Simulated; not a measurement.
# C2H6ClFSi, SMILES FCC[SiH2]Cl: vertical energies of changing the electron count

Computed with the DFT code, driven from Python.

At the Python prompt:
```pycon
>>> import dft as az
>>> def energy(molecule, charge=0, unpaired=0):
...     calc = (
...         molecule.calculation()
...         .basis(gaussian='6-31G*')
...         .functional('cam_b3lyp')
...     )
...     if charge:
...         calc = calc.charge(charge)
...     if unpaired:
...         calc = calc.spin('collinear', total=unpaired)
...     report = calc.run(threads=1).report
...     if report['published_state_doubts']:
...         print('  doubts:', report['published_state_doubts'])
...     return report['free_energy_ev']
...
>>> geometry_ang = [
...     ('F', (-1.7838, 0.98, 0.0391)),
...     ('C', (-0.5328, 1.2874, -0.258)),
...     ('C', (0.113, 0.0116, -0.7252)),
...     ('Si', (0.4212, -1.266, 0.6088)),
...     ('Cl', (1.6727, -0.6018, 2.0047)),
...     ('H', (-0.5167, 2.0507, -1.0603)),
...     ('H', (-0.0395, 1.7324, 0.6355)),
...     ('H', (-0.4046, -0.4086, -1.5329)),
...     ('H', (1.1361, 0.2708, -1.0794)),
...     ('H', (0.9364, -2.5148, 0.0656)),
...     ('H', (-0.9367, -1.5987, 1.3226)),
... ]
>>> system = az.Crystal.molecule()
>>> for symbol, xyz in geometry_ang:
...     system = system.atom(symbol, xyz)
...
>>> parent = energy(system, 0, 0)

>>> cation = energy(system, 1, 1)
>>> print(f'E(N)   = {parent:.5f} eV')
E(N)   = -25287.38462 eV
>>> print(f'E(N-1) = {cation:.5f} eV  (1 unpaired)')
E(N-1) = -25276.66895 eV  (1 unpaired)
>>> print(f'vertical ionisation energy {cation - parent:.3f} eV')
vertical ionisation energy 10.716 eV
```

At this unrelaxed geometry removing an electron costs 10.72 eV.

Notes:
- Total energies depend on the basis set; only differences at equal settings carry meaning.
- The geometry is a force-field or estimated start, not a minimum of this method, and the basis set is short of its limit. All parts are taken at fixed geometry, without zero-point energy. At an unrelaxed start these energies can be a whole eV from those at the minimum, and a small affinity can change sign.
- Wall time of the script: 20 s on 1 thread of Intel(R) Xeon(R) Platinum 8488C (Sapphire Rapids), with other jobs on the host, peak memory 0.39 GiB.

(Lines on the test bed's own set-up are left out of the output.)
